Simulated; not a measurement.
# TiCl2: a scan of the volume, part 2 of 3

The task, for TiCl2: follow energy and moments against volume.

DFT PBE+U, scalar-relativistic, plane waves, PAW.

### 4 V/V0 = 0.92, start: ferromagnetic

Contents of input.yaml:

```yaml
crystal:
  lattice:
    - [0.0, 3.1340811481, 3.1340811481]
    - [3.1340811481, 0.0, 3.1340811481]
    - [3.1340811481, 3.1340811481, 0.0]
  atoms:
    - { symbol: Ti, position: [0.0, 0.0, 0.0], spin: 1.0 }
    - { symbol: Cl, position: [0.25, 0.25, 0.25] }
    - { symbol: Cl, position: [0.75, 0.75, 0.75] }
basis:
  ecutwfc: 420
kpoints:
  mp_grid: { grid: [6, 6, 6] }
hamiltonian:
  xc: pbe
  hubbard: { sites: [{ species: Ti, l: d, u_eff: 4.0 }] }
scf:
  occupations: { method: gaussian, width: 0.02 }
output:
  forces: true
  stress: true
  eigenvalues: true
  populations: true
magnetization:
  spin_polarized: true
```

Launch:

```bash
> dft run input.yaml --threads 1 --pin off --max-ram 2560MiB --backend cpu --events-out ev --progress --plain --runs-dir out
```

What it wrote:

```text
Warning: RAYON_NUM_THREADS=1 ignored (pool sized by the plan → 1); use --threads N
Ti: projections on atomic orbitals take those of the free atom [Ne] 3s2 3p6 3d2 4s2, of charge +0.00 (hamiltonian.pseudopotentials.projection_atoms); the dataset's partial waves leave at most 4.1e-7 of an orbital's norm unspanned inside its sphere
Cl: projections on atomic orbitals take those of the free atom [Ne] 3s2 3p5, of charge +0.00 (hamiltonian.pseudopotentials.projection_atoms); the dataset's partial waves leave at most 2.1e-7 of an orbital's norm unspanned inside its sphere
Engine: dft, x86_64-unknown-linux-gnu
Pseudopotentials: kind: paw
Pseudopotential: Ti, paw, valence charge 12, recommended cutoff 420 eV (normal), Ti.paw
Pseudopotential: Cl, paw, valence charge 7, recommended cutoff 420 eV (normal), Cl.paw
Functional definition: PBE
  parameter kappa = 0.804
  parameter beta = 0.06672455060314922
  exchange = pbe_x(kappa = kappa, mu = beta*pi^2/3)
  correlation = pbe_c(beta = beta)
Crystal: 3 atoms, lattice volume = 61.569 Å³
Basis set: ecut = 420 eV, 1243 PW (Γ), exchange–correlation on 60×60×60 points (8 copies of the dense FFT grid, shifted against one another)
Bands: 18, of which v1, the nominal top of the filled ones, is band 13 counted from 1 (12 counted from 0)
Symmetry: 48 space group operations
Space group: Fm-3m (ITA 225), of the structure as read, at distance tolerance 3.9e-5 Å
Magnetic group: BNS 225.116 (UNI 1618), of the structure as read, at distance tolerance 3.9e-5 Å
k-points: 16 of 216
Non-local potential: Ti, projectors of the file, l = 0: 3, l = 1: 2, l = 2: 3, l = 3: 1
Non-local potential: Cl, projectors of the file, l = 0: 2, l = 1: 2, l = 2: 2
PAW form: soft (Blöchl's): semilocal exchange-correlation on the pseudo side does not see the compensation charge
PAW one-centre angular grid: Ti, 590 points (default); XC on 64 Gauss nodes
PAW one-centre angular grid: Cl, 110 points (default); XC on 64 Gauss nodes
Initial density: superposition of atomic densities (chi_scale 0.1, normalization cell, long waves kept (reshape's long-wave potential 0.00 eV rms))
Starting moments: Σ|m| = 1 μB on 1 of 3 sites
Initial wavefunctions: pseudopotential atomic-orbital guess
Functional: x = pbe(κ = 0.804, μ = 0.2195149727645171), c = pbe(β = 0.06672455060314922)
SCF iter   1: F=—  HF=-4660.567976 eV  |F-HF|=—  |Δ(HF+E_count)|=         —  Δρ=1.04e-1 (↑1.04e-1 ↓2.46e-2)  dr2=1.40e1  dr2_m=1.20e0  M=2.000 μB ∫|m|=2.636 μB  β_m=1.00  ethr=3.10e-3  ⟨swp⟩=5.8  Hψ=2432  notcnv=0
preconditioner: auto → none  [insulator: Δε(μ)=0.064 eV  Ē_g=7.459 eV  σ=0.020 eV  W_gap=0.97  n_scr=14 (ndim 8)  ℏωp=20.1 eV  f_vac=0.015  D(μ)=0.13/eV (n_scr^D=0)  ε∞_Penn≈8.2]
SCF iter   2: F=—  HF=-4659.615164 eV  |F-HF|=—  |Δ(HF+E_count)|=   9.53e-1  Δρ=4.03e-2 (↑4.03e-2 ↓1.38e-2)  dr2=1.07e0  dr2_m=2.19e-1  M=2.000 μB ∫|m|=2.139 μB  β_m=0.30  ethr=3.10e-3  ⟨swp⟩=3.8  Hψ=1607  notcnv=0  defer=18
SCF iter   3: F=—  HF=-4660.109834 eV  |F-HF|=—  |Δ(HF+E_count)|=   4.95e-1  Δρ=2.25e-2 (↑2.25e-2 ↓9.98e-3)  dr2=1.86e-1  dr2_m=6.57e-2  M=2.000 μB ∫|m|=2.174 μB  β_m=1.00  ethr=3.10e-3  ⟨swp⟩=3.1  Hψ=1103  notcnv=0  defer=19
SCF iter   4: F=—  HF=-4660.594155 eV  |F-HF|=—  |Δ(HF+E_count)|=   4.84e-1  Δρ=8.89e-3 (↑8.89e-3 ↓5.49e-3)  dr2=1.59e-1  dr2_m=3.42e-3  M=2.000 μB ∫|m|=2.195 μB  β_m=1.00  ethr=7.15e-4  ⟨swp⟩=3.2  Hψ=1363  notcnv=0  defer=19
SCF iter   5: F=—  HF=-4660.724708 eV  |F-HF|=—  |Δ(HF+E_count)|=   1.31e-1  Δρ=3.89e-3 (↑3.89e-3 ↓2.01e-3)  dr2=9.20e-3  dr2_m=1.37e-3  M=2.000 μB ∫|m|=2.142 μB  β_m=0.30  ethr=6.11e-4  ⟨swp⟩=3.5  Hψ=1373  notcnv=0  defer=19
SCF iter   6: F=—  HF=-4660.823701 eV  |F-HF|=—  |Δ(HF+E_count)|=   9.90e-2  Δρ=2.25e-3 (↑2.25e-3 ↓3.92e-4)  dr2=4.95e-3  dr2_m=6.99e-4  M=2.000 μB ∫|m|=2.132 μB  β_m=0.30  ethr=3.54e-5  ⟨swp⟩=2.1  Hψ=738  notcnv=0  defer=19
SCF iter   7: F=—  HF=-4660.872070 eV  |F-HF|=—  |Δ(HF+E_count)|=   4.84e-2  Δρ=1.07e-3 (↑1.07e-3 ↓3.77e-4)  dr2=4.01e-4  dr2_m=2.78e-4  M=2.000 μB ∫|m|=2.128 μB  β_m=0.30  ethr=1.90e-5  ⟨swp⟩=2.2  Hψ=969  notcnv=0  defer=19
Mixer restart at iter 7: flushing history
spin-set hold released at iteration 7 (site moments contracting): the magnetisation degrees of freedom join the quasi-Newton model from the next iteration; the mixer history was flushed
SCF iter   8: F=—  HF=-4660.897197 eV  |F-HF|=—  |Δ(HF+E_count)|=   2.51e-2  Δρ=8.18e-4 (↑8.18e-4 ↓3.61e-4)  dr2=1.35e-4  dr2_m=1.76e-4  M=2.000 μB ∫|m|=2.122 μB  β_m=0.65  ethr=1.54e-6  ⟨swp⟩=2.1  Hψ=873  notcnv=0  defer=19
SCF iter   9: F=—  HF=-4660.923385 eV  |F-HF|=—  |Δ(HF+E_count)|=   2.62e-2  Δρ=5.19e-4 (↑5.19e-4 ↓1.80e-4)  dr2=3.66e-4  dr2_m=2.38e-5  M=2.000 μB ∫|m|=2.104 μB  β_m=0.54  ethr=5.18e-7  ⟨swp⟩=2.7  Hψ=1159  notcnv=0  defer=19
SCF iter  10: F=—  HF=-4660.923282 eV  |F-HF|=—  |Δ(HF+E_count)|=   1.03e-4  Δρ=1.70e-4 (↑1.70e-4 ↓1.33e-4)  dr2=3.50e-6  dr2_m=1.09e-5  M=2.000 μB ∫|m|=2.104 μB  β_m=0.73  ethr=5.18e-7  ⟨swp⟩=2.0  Hψ=1224  notcnv=0  defer=19
SCF iter  11: F=—  HF=-4660.923306 eV  |F-HF|=—  |Δ(HF+E_count)|=   2.44e-5  Δρ=7.09e-5 (↑7.09e-5 ↓4.60e-5)  dr2=5.45e-7  dr2_m=1.85e-6  M=2.000 μB ∫|m|=2.102 μB  β_m=0.87  ethr=1.35e-8  ⟨swp⟩=2.0  Hψ=974  notcnv=0  defer=19
SCF iter  12: F=—  HF=-4660.923310 eV  |F-HF|=—  |Δ(HF+E_count)|=   4.33e-6  Δρ=1.20e-5 (↑8.25e-6 ↓1.20e-5)  dr2=1.15e-7  dr2_m=3.36e-8  M=2.000 μB ∫|m|=2.100 μB  β_m=0.80  ethr=3.85e-10  ⟨swp⟩=8.3  Hψ=2914  notcnv=0
SCF iter  13: F=-4660.923310 eV  HF=-4660.923310 eV  |F-HF|=2.54e-9  |Δ(HF+E_count)|=   9.21e-9  Δρ=3.90e-6 (↑3.90e-6 ↓2.45e-6)  dr2=4.79e-9  dr2_m=4.72e-9  M=2.000 μB ∫|m|=2.100 μB  ethr=3.85e-10  ⟨swp⟩=5.0  Hψ=2302  notcnv=0
SCF 1 converged in 13 iterations: F = -4660.923310 eV  dr2 = 4.79e-9
Symmetry: 8 space group operations
k-points: 36 of 216
Initial density: read from a saved state, or passed on in memory by an earlier SCF of this step, an earlier step, the calling program or the single point that the run made first
Starting moments: Σ|m| = 1 μB on 1 of 3 sites; this step starts from the density that it was given
Initial wavefunctions: those read from a saved state, or passed on in memory by an earlier step or the calling program
iter 1 solved again at ethr=1.84e-11 eV; its pass at ethr=3.85e-6 eV (dr2=4.79e-9 eV) is discarded
SCF iter   1: F=—  HF=-4660.923310 eV  |F-HF|=—  |Δ(HF+E_count)|=         —  Δρ=3.91e-6 (↑3.91e-6 ↓2.45e-6)  dr2=4.79e-9  dr2_m=4.72e-9  M=2.000 μB ∫|m|=2.100 μB  ethr=1.84e-11  ⟨swp⟩=1.0  Hψ=7575  notcnv=0
preconditioner: auto → none  [insulator: Δε(μ)=4.299 eV  Ē_g=10.562 eV  σ=0.020 eV  W_gap=1.00  n_scr=14 (ndim 8)  ℏωp=20.1 eV  f_vac=0.051  D(μ)=0.00/eV (n_scr^D=0)  ε∞_Penn≈4.6]
SCF iter   2: F=—  HF=-4660.920202 eV  |F-HF|=—  |Δ(HF+E_count)|=   3.11e-3  Δρ=4.39e-4 (↑4.39e-4 ↓1.33e-4)  dr2=4.61e-5  dr2_m=1.35e-5  M=2.000 μB ∫|m|=2.100 μB  ethr=3.85e-6  ⟨swp⟩=1.0  Hψ=6840  notcnv=0
SCF iter   3: F=—  HF=-4660.923299 eV  |F-HF|=—  |Δ(HF+E_count)|=   3.10e-3  Δρ=6.90e-5 (↑6.90e-5 ↓3.51e-5)  dr2=8.40e-6  dr2_m=2.79e-7  M=2.000 μB ∫|m|=2.100 μB  ethr=2.05e-6  ⟨swp⟩=1.0  Hψ=3137  notcnv=0
SCF iter   4: F=—  HF=-4660.923310 eV  |F-HF|=—  |Δ(HF+E_count)|=   1.17e-5  Δρ=9.78e-6 (↑9.78e-6 ↓4.90e-6)  dr2=1.06e-7  dr2_m=4.88e-9  M=2.000 μB ∫|m|=2.100 μB  ethr=4.43e-8  ⟨swp⟩=1.0  Hψ=2880  notcnv=0
an SCF along what the orbitals of the run's state read of its open shells (or to have them read: on a GPU, or by another smearing), with 40 of the crystal's symmetry operations given up (36 k-points in place of 16), reached no lower state that the run goes on to. This is no proof of a minimum
SCF converged after 13 iterations
Magnetization: 2.0000 μB (14.0000 up, 12.0000 down)
Absolute magnetization: 2.0987 μB (∫|ρ↑−ρ↓|, with the PAW one-centre terms)
Spin contamination: 0.0056 ħ² per cell (⟨S²⟩ above its minimum at these occupations)
Per-site moments (μB) at R_I (Å): [(1.656719608646987, 1.1196049803578059), (-0.012903072297412263, 1.1196049803578059), (-0.01290307229741225, 1.1196049803578059)]
Free energy (F): -4660.923310 eV
Harris-Foulkes:  -4660.923310 eV  (|F-HF|=2.54e-9)
Internal energy: -4660.923310 eV  (E = F + TS)
E sigma→0 (E₀):  -4660.923310 eV
Fermi energy:    8.281408 eV
--- Per-component energies (eV) ---
  E_band       = -230.001067
  E_kinetic    = 595.871329
  E_local      = -1522.803766  (includes V_loc(G=0)·N_el)
  E_nonlocal   = 70.431463
  E_hartree    = 581.410326
  E_xc         = -311.945191
  E_vxc        = -366.235923  (∫ρ·V_xc dr)
  E_hubbard    = 1.095834  (on-site DFT+U / exact-exchange correction)
  E_vhub       = -2.914679  (the Hubbard potential's part of the band-sum identity)
  E_paw        = -2368.365489  (= ΣΔE_a)
  E_vpaw       = -167.168515  (= ΣTr[D̂ρ^β])
  E_aug_tail   = 0.000300  (compensation charges beyond the density's cutoff)
  E_ewald      = -1706.618116
  E_smearing   = -0.000000  (= −TS)
  E_closure    = 0.000000  (closes the sum)
  Σ components = -4660.923310   (vs F -4660.923310, Δ=0.00e0)
--- Forces (eV/Å), atoms counted from 1 ---
  atom   1  Ti    -0.00000000     0.00000000     0.00000000
  atom   2  Cl     0.00000000     0.00000000    -0.00000000
  atom   3  Cl     0.00000000     0.00000000     0.00000000
  max |Σ_I F_I| component: 8.24e-18 eV/Å
--- Stress (GPa, compression-positive) ---
        4.665940      -0.000000       0.000000
       -0.000000       4.665940      -0.000000
        0.000000      -0.000000       4.665940
  P = ⅓ Tr σ = 4.6659 GPa (46.659 kbar)
--- Band table (eV; the first three rows and the last of 32) ---
  k-point 0 ↑: bands = ["-49.9350", "-26.2161", "-26.2161", "-26.2161", "-9.1288", "-7.1300", "2.4705", "2.4705", "2.4705", "4.9630", "4.9630", "4.9630", "5.4932", "5.4932", "10.5762", "11.4890", "11.4890", "11.4890"]
  k-point 1 ↑: bands = ["-49.9349", "-26.2187", "-26.2164", "-26.2164", "-8.9892", "-7.2632", "2.5704", "2.5704", "2.6144", "4.4200", "4.4200", "4.4338", "5.8815", "5.8815", "10.8271", "11.2839", "11.2839", "11.4512"]
  k-point 2 ↑: bands = ["-49.9344", "-26.2240", "-26.2172", "-26.2172", "-8.6110", "-7.6184", "2.8095", "2.8095", "2.8540", "3.6089", "3.8200", "3.8200", "6.0951", "6.0951", "10.4308", "11.1133", "11.1133", "12.9100"]
  k-point 15 ↓: bands = ["-48.3364", "-24.6318", "-24.6270", "-24.6247", "-8.1839", "-7.8853", "1.3418", "1.9034", "2.8020", "4.2333", "5.2160", "5.6452", "11.2678", "11.3453", "11.4758", "11.7193", "12.1531", "13.9271"]
Occupation matrices written to <dir>
--- Löwdin populations: 3 sites ---
  site symbol       q [e]    m [muB]
     0     Ti     10.9965     2.0295
     1     Cl      7.4492    -0.0277
     2     Cl      7.4492    -0.0277
  spilling = 0.004042 (of n_electrons = 26.000000)
```

Wall time 36 s (1 thread of AMD EPYC (Zen 3), shared host); peak memory 0.52 GiB.

This run gives -1553.6411 eV/atom at zero smearing, pressure 4.67 GPa and a gap of 4.30 eV on the mesh. Site moments in spheres: Ti +1.66 μB; cell moment 2.00 μB.

### 5 V/V0 = 0.96, start: ferromagnetic

input.yaml, as its differences from that of step 4:

```diff
@@ -2,5 +2,5 @@
   lattice:
-    - [0.0, 3.1340811481, 3.1340811481]
-    - [3.1340811481, 0.0, 3.1340811481]
-    - [3.1340811481, 3.1340811481, 0.0]
+    - [0.0, 3.1788597858, 3.1788597858]
+    - [3.1788597858, 0.0, 3.1788597858]
+    - [3.1788597858, 3.1788597858, 0.0]
   atoms:
```

Launch:

```bash
> dft run input.yaml --threads 1 --pin off --max-ram 2560MiB --backend cpu --events-out ev --progress --plain --runs-dir out
```

What it wrote:

```text
[... 60 lines left out ...]
SCF 2 converged in 4 iterations: F = -4660.978832 eV  dr2 = 8.68e-8
an SCF along what the orbitals of the run's state read of its open shells (or to have them read: on a GPU, or by another smearing), with 40 of the crystal's symmetry operations given up (36 k-points in place of 16), reached no lower state that the run goes on to. This is no proof of a minimum
SCF converged after 14 iterations
an eigenvalue changed by more than its tolerance at an iteration that met the thresholds in force, so the SCF went on 1 time: the last check found none over its tolerance
Magnetization: 2.0000 μB (14.0000 up, 12.0000 down)
Absolute magnetization: 2.0996 μB (∫|ρ↑−ρ↓|, with the PAW one-centre terms)
Spin contamination: 0.0055 ħ² per cell (⟨S²⟩ above its minimum at these occupations)
Per-site moments (μB) at R_I (Å): [(1.6779053561731088, 1.135601498448268), (-0.01456633529974093, 1.1356014984482683), (-0.014566335299740916, 1.135601498448268)]
Free energy (F): -4660.978832 eV
Harris-Foulkes:  -4660.978832 eV  (|F-HF|=6.55e-11)
Internal energy: -4660.978832 eV  (E = F + TS)
E sigma→0 (E₀):  -4660.978832 eV
Fermi energy:    7.664848 eV
--- Per-component energies (eV) ---
  E_band       = -242.556235
  E_kinetic    = 594.053571
  E_local      = -1557.037559  (includes V_loc(G=0)·N_el)
  E_nonlocal   = 70.437263
  E_hartree    = 592.671425
  E_xc         = -311.254586
  E_vxc        = -365.286152  (∫ρ·V_xc dr)
  E_hubbard    = 1.025653  (on-site DFT+U / exact-exchange correction)
  E_vhub       = -2.987350  (the Hubbard potential's part of the band-sum identity)
  E_paw        = -2368.296864  (= ΣΔE_a)
  E_vpaw       = -167.078662  (= ΣTr[D̂ρ^β])
  E_aug_tail   = 0.000304  (compensation charges beyond the density's cutoff)
  E_ewald      = -1682.578039
  E_smearing   = -0.000000  (= −TS)
  E_closure    = 0.000000  (closes the sum)
  Σ components = -4660.978832   (vs F -4660.978832, Δ=0.00e0)
--- Forces (eV/Å), atoms counted from 1 ---
  atom   1  Ti    -0.00000000     0.00000000     0.00000000
  atom   2  Cl    -0.00000000     0.00000000     0.00000000
  atom   3  Cl     0.00000000     0.00000000     0.00000000
  max |Σ_I F_I| component: 2.89e-18 eV/Å
--- Stress (GPa, compression-positive) ---
        2.075407      -0.000000      -0.000000
        0.000000       2.075407      -0.000000
        0.000000       0.000000       2.075407
  P = ⅓ Tr σ = 2.0754 GPa (20.754 kbar)
--- Band table (eV; the first three rows and the last of 32) ---
  k-point 0 ↑: bands = ["-50.5661", "-26.8399", "-26.8399", "-26.8399", "-9.4279", "-7.6135", "2.1460", "2.1460", "2.1460", "4.4692", "4.4692", "4.4692", "4.9312", "4.9312", "9.8063", "10.8164", "10.8164", "10.8164"]
  k-point 1 ↑: bands = ["-50.5660", "-26.8419", "-26.8402", "-26.8402", "-9.3003", "-7.7315", "2.2395", "2.2395", "2.2696", "3.9577", "3.9577", "3.9609", "5.2942", "5.2942", "10.2300", "10.6420", "10.6420", "10.6654"]
  k-point 2 ↑: bands = ["-50.5656", "-26.8461", "-26.8407", "-26.8407", "-8.9543", "-8.0502", "2.4627", "2.4627", "2.4691", "3.1791", "3.3966", "3.3966", "5.4917", "5.4917", "9.8598", "10.4804", "10.4804", "12.0738"]
  k-point 15 ↓: bands = ["-48.9572", "-25.2435", "-25.2398", "-25.2380", "-8.5743", "-8.2976", "1.0464", "1.5843", "2.4314", "3.7899", "4.7194", "5.1091", "10.7453", "10.7698", "10.8757", "11.1007", "11.5862", "13.2227"]
Occupation matrices written to <dir>
--- Löwdin populations: 3 sites ---
  site symbol       q [e]    m [muB]
     0     Ti     10.9618     2.0323
     1     Cl      7.4678    -0.0278
     2     Cl      7.4678    -0.0278
  spilling = 0.003943 (of n_electrons = 26.000000)
```

Run time: 34 s. Hardware: 1 thread of AMD EPYC (Zen 3), shared host; peak memory 0.53 GiB.

This run gives -1553.6596 eV/atom at zero smearing, pressure 2.08 GPa and a gap of 4.28 eV on the mesh. Site moments in spheres: Ti +1.68 μB; cell moment 2.00 μB.

(Part 2 of 3 ends here.)
